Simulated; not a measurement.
# A free layer of Ta2NF2

Computed with an electronic-structure code (DFT PBE+D3(BJ), scalar-relativistic, plane waves, PAW, unless a step's input says otherwise).

## 1. The structure to begin with

It takes space group P-3m1 (No. 164, trigonal). The conventional cell has a = 2.938 Å, b = 2.938 Å, c = 35.266 Å, α = 90.00°, β = 90.00°, γ = 120.00°. Ta (site symmetry 3m) is surrounded by 3 N at 2.17 Å and 3 F at 2.27 Å. N (site symmetry -3m) has 6 Ta at 2.17 Å as nearest neighbours. Around F (site symmetry 3m) lie 3 Ta at 2.27 Å.

Structure file:

```cif
data_structure
_symmetry_space_group_name_H-M 'P 1'
_symmetry_Int_Tables_number 1
_cell_length_a 2.9375
_cell_length_b 2.9375
_cell_length_c 35.2663
_cell_angle_alpha 90.000
_cell_angle_beta 90.000
_cell_angle_gamma 120.000
_cell_volume 263.54
loop_
_atom_site_label
_atom_site_type_symbol
_atom_site_fract_x
_atom_site_fract_y
_atom_site_fract_z
_atom_site_occupancy
Ta1 Ta 0.33333 0.66667 0.52055 1
Ta2 Ta 0.66667 0.33333 0.44354 1
N1 N 0.00000 0.00000 0.48205 1
F1 F 0.00000 0.00000 0.56318 1
F2 F 0.00000 0.00000 0.40091 1
```

This is the layer as relaxed in an earlier run (-21868.6457 eV a cell), work function 4.04 eV.

## 2. The same atoms with PBE+D3(BJ) with spin-orbit coupling

The sheet is isolated along c: the input cuts the Coulomb interaction between periodic copies.

Input file input.yaml:

```yaml
crystal:
  lattice:
    - [2.9375259843, 0.0, 0.0]
    - [-1.4687629922, 2.5439721267, 0.0]
    - [0.0, 0.0, 35.2663156792]
  atoms:
    - { symbol: Ta, position: [0.3333333333, 0.6666666667, 0.5205481198] }
    - { symbol: Ta, position: [0.6666666667, 0.3333333333, 0.443544651] }
    - { symbol: "N", position: [0.0, 0.0, 0.4820463854] }
    - { symbol: F, position: [0.0, 0.0, 0.5631840836] }
    - { symbol: F, position: [0.0, 0.0, 0.4009086872] }
  periodic: [true, true, false]
basis:
  ecutwfc: 420
kpoints:
  mp_grid: { grid: [15, 15, 1] }
  band_path:
    path:
      - [0, 0, 0]
      - [0.5, 0, 0]
      - [0.333333333333, 0.333333333333, 0]
      - [0, 0, 0]
    npoints: 16
hamiltonian:
  xc: pbe
  dispersion: d3bj
scf:
  occupations: { method: gaussian, width: 0.1 }
output:
  forces: true
  stress: true
  eigenvalues: true
  populations: true
magnetization:
  noncollinear: true
  spin_orbit: true
```

Q: Estimate wall time and peak memory on 1 thread of an x86-64 CPU, shared host.

About 2.7 min, with a peak of 1.4 GiB.
